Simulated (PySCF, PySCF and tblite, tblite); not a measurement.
# C₇H₁₂O: conformers and averaged spectra, part 3 of 4

PySCF and tblite. Atoms count from 0.

### Step 16. Couplings, conformer 1: B3LYP/pcSseg-1+pcJ-1

What the job is given:

```
{"job": {"xc": "B3LYP", "basis": {"default": "pcSseg-1", "H": "pcJ-1"}, "nuclei": ["H", "F", "P", "Si", "B"], "kind": "j"}, "charge": 0, "multiplicity": 1}
O      3.247501     0.204393    -0.466591
C      2.481290    -0.489111     0.146499
C      1.034757    -0.162320     0.405371
C      0.137304    -1.310959    -0.075309
C     -1.333931    -1.010320     0.188749
C     -1.750090     0.324139    -0.421633
C     -0.859260     1.462132     0.066256
C      0.614313     1.172575    -0.194324
H      2.817044    -1.473332     0.572748
H      0.937184    -0.116638     1.510475
H      0.293209    -1.451224    -1.160542
H      0.433759    -2.256629     0.408709
H     -1.960961    -1.827326    -0.203184
H     -1.505976    -0.981599     1.280126
H     -2.806781     0.536005    -0.192096
H     -1.679120     0.255381    -1.522473
H     -1.017046     1.606257     1.150894
H     -1.149267     2.409863    -0.415020
H      0.806605     1.142235    -1.280954
H      1.254317     1.977161     0.199264
```

The program printed:

```text
coarse grid: 16128 points
cycle   1  E = -348.9396676005  dE =  9.244e-01  |g| = 8.768e-01  |ddm| = 3.474e+00
cycle   2  E = -348.4123328897  dE =  5.273e-01  |g| = 1.841e+00  |ddm| = 2.958e+00
cycle   3  E = -349.0912903073  dE = -6.790e-01  |g| = 2.163e-01  |ddm| = 2.384e+00
cycle   4  E = -349.1004309906  dE = -9.141e-03  |g| = 1.018e-01  |ddm| = 2.736e-01
cycle   5  E = -349.1027643865  dE = -2.333e-03  |g| = 1.735e-02  |ddm| = 1.056e-01
cycle   6  E = -349.1028285418  dE = -6.416e-05  |g| = 4.618e-03  |ddm| = 1.950e-02
cycle   7  E = -349.1028330046  dE = -4.463e-06  |g| = 1.194e-03  |ddm| = 6.130e-03
final grid: 154128 points
cycle   8  E = -349.1809407960  dE = -4.923e-05  |g| = 8.416e-03  |ddm| = 2.870e-02
cycle   9  E = -349.1809063917  dE =  3.440e-05  |g| = 1.552e-02  |ddm| = 1.910e-02
cycle  10  E = -349.1809556947  dE = -4.930e-05  |g| = 2.339e-03  |ddm| = 1.397e-02
cycle  11  E = -349.1809567810  dE = -1.086e-06  |g| = 3.452e-04  |ddm| = 2.181e-03
cycle  12  E = -349.1809568056  dE = -2.469e-08  |g| = 1.064e-04  |ddm| = 4.422e-04
cycle  13  E = -349.1809568081  dE = -2.436e-09  |g| = 2.873e-05  |ddm| = 1.139e-04
cycle  14  E = -349.1809568083  dE = -1.819e-10  |g| = 4.800e-06  |ddm| = 2.537e-05
converged SCF energy = -349.1809568083

Indirect spin-spin couplings (Hz)
  i      j    bonds     total        FC       PSO       DSO        SD
  8 H    9 H    3      0.283     0.267     0.044    -0.028         -
  8 H   14 H    6     -0.206    -0.061     0.921    -1.065         -
  8 H   17 H    5      1.006     1.180     1.101    -1.275         -
  8 H   18 H    4     -0.760    -0.493     1.201    -1.467         -
  8 H   19 H    4     -0.729    -0.455     1.218    -1.492         -
  9 H   10 H    3     14.288    14.627     2.124    -2.463         -
  9 H   11 H    3      3.861     3.818    -0.120     0.164         -
  9 H   12 H    4     -0.344    -0.145     1.155    -1.353         -
  9 H   15 H    5     -0.264    -0.031     1.147    -1.380         -
  9 H   17 H    4     -0.545    -0.344     1.168    -1.370         -
  9 H   18 H    3     12.480    12.824     2.124    -2.468         -
  9 H   19 H    3      3.726     3.715    -0.082     0.093         -
 10 H   11 H    2    -14.418   -14.450     1.681    -1.649         -
 10 H   12 H    3      4.139     4.181     0.028    -0.070         -
 10 H   13 H    3     14.125    14.503     2.170    -2.547         -
 10 H   14 H    4     -0.537    -0.322     1.199    -1.414         -
 10 H   16 H    5     -0.244     0.001     1.185    -1.430         -
 10 H   19 H    4     -0.596    -0.384     1.220    -1.432         -
 11 H   12 H    3      3.422     3.506     0.171    -0.255         -
 11 H   13 H    3      4.139     4.175     0.020    -0.056         -
 11 H   14 H    4      1.248     1.457     1.425    -1.634         -
 11 H   15 H    4     -0.583    -0.368     1.199    -1.414         -
 11 H   17 H    5      0.311     0.564     1.428    -1.681         -
 11 H   18 H    4     -0.514    -0.305     1.211    -1.421         -
 11 H   19 H    4      1.866     2.091     1.477    -1.702         -
 12 H   13 H    2    -14.806   -14.794     1.847    -1.859         -
 12 H   14 H    3      3.268     3.366     0.240    -0.339         -
 12 H   15 H    3      4.116     4.174     0.092    -0.150         -
 12 H   16 H    4     -0.599    -0.375     1.232    -1.455         -
 12 H   17 H    4      1.309     1.523     1.454    -1.668         -
 12 H   19 H    5      0.326     0.577     1.422    -1.673         -
 13 H   14 H    3      4.038     4.096     0.103    -0.160         -
 13 H   15 H    3     14.201    14.591     2.220    -2.610         -
 13 H   16 H    4     -0.158    -0.335    -1.224     1.401         -
 13 H   17 H    4     -0.572    -0.348     1.233    -1.456         -
 13 H   18 H    5     -0.249    -0.008     1.173    -1.415         -
 14 H   15 H    2    -14.999   -14.987     1.856    -1.867         -
 14 H   16 H    3      4.104     4.160     0.092    -0.148         -
 14 H   17 H    3      3.235     3.334     0.241    -0.341         -
 14 H   18 H    4     -0.569    -0.358     1.189    -1.400         -
 14 H   19 H    4      1.403     1.607     1.416    -1.620         -
 15 H   16 H    3     14.202    14.591     2.217    -2.606         -
 15 H   17 H    3      4.140     4.194     0.084    -0.139         -
 15 H   19 H    4     -0.583    -0.376     1.188    -1.395         -
 16 H   17 H    2    -15.050   -15.046     1.829    -1.834         -
 16 H   18 H    3     14.849    15.215     2.149    -2.516         -
 16 H   19 H    3      4.147     4.181     0.012    -0.046         -
 17 H   18 H    3      4.423     4.458     0.012    -0.047         -
 17 H   19 H    3      3.356     3.432     0.164    -0.240         -
 18 H   19 H    2    -16.204   -16.283     1.516    -1.438         -
```

Run time: 74 s. Hardware: 1 thread of Intel Xeon Platinum 8259CL at 2.50GHz, shared host; peak memory 1.2 GiB.

This run: HOMO -7.04 eV, LUMO -0.81 eV; dipole 2.84 D.

### Step 17. Couplings, conformer 2: B3LYP/pcSseg-1+pcJ-1

What the job is given:

```
{"job": {"xc": "B3LYP", "basis": {"default": "pcSseg-1", "H": "pcJ-1"}, "nuclei": ["H", "F", "P", "Si", "B"], "kind": "j"}, "charge": 0, "multiplicity": 1}
O      2.165692     0.547849    -1.635119
C      2.061883     0.202316    -0.488759
C      0.979846     0.645213     0.467170
C      0.434530    -0.548471     1.260588
C     -0.459541    -1.434885     0.399556
C     -1.584569    -0.630081    -0.243282
C     -1.034611     0.534591    -1.060570
C     -0.128371     1.434994    -0.225001
H      2.820903    -0.489995    -0.030410
H      1.518104     1.304225     1.177652
H      1.268017    -1.132418     1.687146
H     -0.143902    -0.165086     2.117873
H      0.146942    -1.908107    -0.394447
H     -0.868161    -2.258979     1.005912
H     -2.249137    -0.242036     0.550324
H     -2.206960    -1.282324    -0.876566
H     -1.859122     1.127640    -1.487061
H     -0.458966     0.144097    -1.916039
H      0.319873     2.214716    -0.858955
H     -0.727598     1.947420     0.546953
```

The program printed:

```text
coarse grid: 16128 points
cycle   1  E = -348.9382210804  dE =  9.219e-01  |g| = 8.783e-01  |ddm| = 3.452e+00
cycle   2  E = -348.4031841754  dE =  5.350e-01  |g| = 1.849e+00  |ddm| = 2.783e+00
cycle   3  E = -349.0901474547  dE = -6.870e-01  |g| = 2.206e-01  |ddm| = 2.250e+00
cycle   4  E = -349.0995504251  dE = -9.403e-03  |g| = 1.046e-01  |ddm| = 2.744e-01
cycle   5  E = -349.1020090904  dE = -2.459e-03  |g| = 1.590e-02  |ddm| = 1.062e-01
cycle   6  E = -349.1020630134  dE = -5.392e-05  |g| = 3.528e-03  |ddm| = 1.863e-02
cycle   7  E = -349.1020653718  dE = -2.358e-06  |g| = 1.206e-03  |ddm| = 4.523e-03
final grid: 154128 points
cycle   8  E = -349.1799473988  dE = -5.592e-05  |g| = 7.719e-03  |ddm| = 3.679e-02
cycle   9  E = -349.1799216051  dE =  2.579e-05  |g| = 1.357e-02  |ddm| = 1.677e-02
cycle  10  E = -349.1799602282  dE = -3.862e-05  |g| = 2.319e-03  |ddm| = 1.173e-02
cycle  11  E = -349.1799612452  dE = -1.017e-06  |g| = 3.880e-04  |ddm| = 2.113e-03
cycle  12  E = -349.1799612763  dE = -3.107e-08  |g| = 9.301e-05  |ddm| = 4.610e-04
cycle  13  E = -349.1799612780  dE = -1.730e-09  |g| = 2.929e-05  |ddm| = 9.303e-05
cycle  14  E = -349.1799612782  dE = -1.912e-10  |g| = 4.792e-06  |ddm| = 2.689e-05
converged SCF energy = -349.1799612782

Indirect spin-spin couplings (Hz)
  i      j    bonds     total        FC       PSO       DSO        SD
  8 H    9 H    3     -0.060    -0.051     0.220    -0.228         -
  8 H   11 H    4     -0.366    -0.215     1.048    -1.199         -
  8 H   12 H    5      0.162     0.026    -0.793     0.929         -
  8 H   13 H    5     -0.155    -0.062     0.570    -0.663         -
  8 H   18 H    4     -0.541    -0.236     1.285    -1.590         -
  8 H   19 H    4      1.836     2.053     1.452    -1.668         -
  9 H   10 H    3      2.473     2.478     0.091    -0.095         -
  9 H   11 H    3      7.339     7.301    -0.295     0.332         -
  9 H   12 H    4     -0.705    -0.482     1.310    -1.532         -
  9 H   13 H    4      0.850     1.043     1.404    -1.596         -
  9 H   15 H    5      0.349     0.601     1.427    -1.678         -
  9 H   16 H    4      0.815     1.017     1.401    -1.603         -
  9 H   17 H    4     -0.869    -0.622     1.326    -1.573         -
  9 H   18 H    3      2.350     2.382     0.118    -0.151         -
  9 H   19 H    3      5.506     5.470    -0.297     0.334         -
 10 H   11 H    2    -15.392   -15.411     1.731    -1.712         -
 10 H   12 H    3      4.208     4.238    -0.036     0.006         -
 10 H   13 H    3      3.219     3.298     0.151    -0.230         -
 10 H   14 H    4     -0.568    -0.355     1.196    -1.409         -
 10 H   15 H    4      1.369     1.578     1.427    -1.635         -
 10 H   16 H    5      0.418     0.673     1.440    -1.695         -
 10 H   18 H    4      1.865     2.092     1.475    -1.702         -
 10 H   19 H    4     -0.419    -0.213     1.216    -1.422         -
 11 H   12 H    3     15.410    15.782     2.164    -2.537         -
 11 H   13 H    3      4.326     4.376     0.065    -0.115         -
 11 H   15 H    4     -0.583    -0.364     1.211    -1.430         -
 11 H   17 H    5     -0.249     0.002     1.176    -1.426         -
 11 H   18 H    4     -0.369    -0.161     1.220    -1.427         -
 12 H   13 H    2    -15.058   -15.076     1.757    -1.738         -
 12 H   14 H    3     14.208    14.586     2.173    -2.552         -
 12 H   15 H    3      3.954     3.996     0.035    -0.077         -
 12 H   16 H    4     -0.559    -0.344     1.193    -1.407         -
 12 H   19 H    5     -0.244     0.005     1.190    -1.439         -
 13 H   14 H    3      3.929     3.987     0.099    -0.157         -
 13 H   15 H    3      3.484     3.578     0.206    -0.300         -
 13 H   16 H    4      1.364     1.577     1.444    -1.657         -
 13 H   17 H    4     -0.576    -0.365     1.173    -1.383         -
 13 H   18 H    5      0.482     0.736     1.438    -1.692         -
 14 H   15 H    2    -14.777   -14.771     1.839    -1.845         -
 14 H   16 H    3      4.197     4.250     0.082    -0.134         -
 14 H   17 H    3     14.813    15.182     2.156    -2.525         -
 14 H   18 H    4     -0.559    -0.350     1.204    -1.412         -
 15 H   16 H    3      3.274     3.367     0.209    -0.303         -
 15 H   17 H    3      4.232     4.266     0.011    -0.045         -
 15 H   18 H    4      1.310     1.514     1.408    -1.612         -
 15 H   19 H    4     -0.634    -0.415     1.211    -1.431         -
 16 H   17 H    2    -15.503   -15.528     1.719    -1.695         -
 16 H   18 H    3      3.064     3.128     0.138    -0.202         -
 16 H   19 H    3      4.815     4.853     0.000    -0.038         -
 17 H   18 H    3      4.563     4.563    -0.242     0.242         -
 17 H   19 H    3     14.507    14.871     2.128    -2.492         -
 18 H   19 H    2    -14.553   -14.573     1.743    -1.723         -
```

It took 87 s on 1 thread of Intel Xeon Platinum 8259CL at 2.50GHz, shared host; peak memory 1.2 GiB.

In short: HOMO -7.05 eV, LUMO -0.89 eV; dipole 2.62 D.

### Step 18. Couplings, conformer 3: B3LYP/pcSseg-1+pcJ-1

What the job is given:

```
{"job": {"xc": "B3LYP", "basis": {"default": "pcSseg-1", "H": "pcJ-1"}, "nuclei": ["H", "F", "P", "Si", "B"], "kind": "j"}, "charge": 0, "multiplicity": 1}
O      3.381447    -0.575635    -0.857957
C      2.414044    -0.713249    -0.159662
C      1.067051    -0.088394    -0.401242
C      0.690977     0.825718     0.771250
C     -0.705905     1.412693     0.602064
C     -1.752548     0.322691     0.400902
C     -1.387015    -0.585265    -0.767678
C      0.007342    -1.179172    -0.601962
H      2.462550    -1.351117     0.766630
H      1.156721     0.511623    -1.322984
H      0.729932     0.239943     1.708811
H      1.437849     1.629677     0.872893
H     -0.959128     2.035582     1.475046
H     -0.709585     2.087402    -0.272884
H     -2.746976     0.770114     0.242892
H     -1.827253    -0.283642     1.322171
H     -1.421737    -0.003203    -1.705966
H     -2.128095    -1.393430    -0.876277
H      0.015548    -1.852635     0.275571
H      0.269628    -1.799021    -1.474655
```

The program printed:

```text
coarse grid: 16128 points
cycle   1  E = -348.9418117406  dE =  9.132e-01  |g| = 8.691e-01  |ddm| = 3.466e+00
cycle   2  E = -348.4454020280  dE =  4.964e-01  |g| = 1.803e+00  |ddm| = 2.565e+00
cycle   3  E = -349.0889142297  dE = -6.435e-01  |g| = 2.221e-01  |ddm| = 2.038e+00
cycle   4  E = -349.0988664703  dE = -9.952e-03  |g| = 9.834e-02  |ddm| = 2.623e-01
cycle   5  E = -349.1010394929  dE = -2.173e-03  |g| = 1.792e-02  |ddm| = 9.835e-02
cycle   6  E = -349.1011082067  dE = -6.871e-05  |g| = 4.866e-03  |ddm| = 1.992e-02
cycle   7  E = -349.1011131698  dE = -4.963e-06  |g| = 1.180e-03  |ddm| = 5.862e-03
final grid: 154128 points
cycle   8  E = -349.1797155358  dE = -5.984e-05  |g| = 8.038e-03  |ddm| = 3.320e-02
cycle   9  E = -349.1796873510  dE =  2.818e-05  |g| = 1.411e-02  |ddm| = 1.635e-02
cycle  10  E = -349.1797295218  dE = -4.217e-05  |g| = 2.503e-03  |ddm| = 1.177e-02
cycle  11  E = -349.1797306932  dE = -1.171e-06  |g| = 4.127e-04  |ddm| = 2.135e-03
cycle  12  E = -349.1797307288  dE = -3.559e-08  |g| = 1.201e-04  |ddm| = 5.073e-04
cycle  13  E = -349.1797307319  dE = -3.117e-09  |g| = 2.913e-05  |ddm| = 1.174e-04
cycle  14  E = -349.1797307321  dE = -1.953e-10  |g| = 4.150e-06  |ddm| = 2.738e-05
converged SCF energy = -349.1797307321

Indirect spin-spin couplings (Hz)
  i      j    bonds     total        FC       PSO       DSO        SD
  8 H    9 H    3      5.670     6.101     2.141    -2.572         -
  8 H   13 H    5      0.178     0.325     0.964    -1.111         -
  8 H   14 H    6     -0.173    -0.036     0.858    -0.995         -
  8 H   16 H    5      0.182     0.329     0.966    -1.114         -
  9 H   10 H    3     13.049    13.383     2.122    -2.456         -
  9 H   11 H    3      4.338     4.318    -0.137     0.156         -
  9 H   12 H    4     -0.576    -0.381     1.152    -1.347         -
  9 H   15 H    5     -0.216     0.013     1.149    -1.378         -
  9 H   17 H    4     -0.574    -0.379     1.151    -1.346         -
  9 H   18 H    3     13.067    13.400     2.121    -2.455         -
  9 H   19 H    3      4.335     4.315    -0.138     0.159         -
 10 H   11 H    2    -14.488   -14.523     1.678    -1.643         -
 10 H   12 H    3      4.430     4.469     0.023    -0.063         -
 10 H   13 H    3     14.348    14.724     2.167    -2.544         -
 10 H   14 H    4     -0.549    -0.335     1.206    -1.420         -
 10 H   16 H    5     -0.244    -0.000     1.187    -1.430         -
 10 H   19 H    4     -0.605    -0.400     1.234    -1.440         -
 11 H   12 H    3      3.337     3.419     0.162    -0.244         -
 11 H   13 H    3      4.165     4.204     0.005    -0.044         -
 11 H   14 H    4      1.305     1.513     1.425    -1.632         -
 11 H   15 H    4     -0.578    -0.365     1.203    -1.416         -
 11 H   17 H    5      0.489     0.741     1.431    -1.682         -
 11 H   18 H    4     -0.606    -0.400     1.235    -1.441         -
 11 H   19 H    4      1.721     1.938     1.491    -1.708         -
 12 H   13 H    2    -15.011   -14.998     1.846    -1.860         -
 12 H   14 H    3      3.299     3.400     0.252    -0.353         -
 12 H   15 H    3      4.131     4.187     0.095    -0.151         -
 12 H   16 H    4     -0.596    -0.373     1.239    -1.462         -
 12 H   17 H    4      1.133     1.348     1.460    -1.675         -
 12 H   19 H    5      0.484     0.736     1.431    -1.682         -
 13 H   14 H    3      4.129     4.186     0.099    -0.155         -
 13 H   15 H    3     14.316    14.706     2.225    -2.615         -
 13 H   17 H    4     -0.596    -0.374     1.239    -1.462         -
 13 H   18 H    5     -0.244    -0.000     1.187    -1.430         -
 14 H   15 H    2    -14.970   -14.957     1.860    -1.873         -
 14 H   16 H    3      4.121     4.177     0.100    -0.156         -
 14 H   17 H    3      3.303     3.404     0.252    -0.354         -
 14 H   18 H    4     -0.545    -0.332     1.206    -1.420         -
 14 H   19 H    4      1.315     1.522     1.425    -1.632         -
 15 H   16 H    3     14.302    14.692     2.226    -2.616         -
 15 H   17 H    3      4.126     4.182     0.095    -0.151         -
 15 H   19 H    4     -0.574    -0.362     1.202    -1.415         -
 16 H   17 H    2    -14.995   -14.981     1.848    -1.861         -
 16 H   18 H    3     14.337    14.714     2.168    -2.545         -
 16 H   19 H    3      4.147     4.186     0.008    -0.048         -
 17 H   18 H    3      4.414     4.454     0.024    -0.064         -
 17 H   19 H    3      3.346     3.428     0.160    -0.242         -
 18 H   19 H    2    -14.509   -14.545     1.676    -1.641         -
```

Wall time 69 s (1 thread of Intel Xeon Platinum 8259CL at 2.50GHz, shared host); peak memory 1.2 GiB.

In short: HOMO -6.95 eV, LUMO -0.82 eV; dipole 3.12 D.

[end of part 3 of 4]
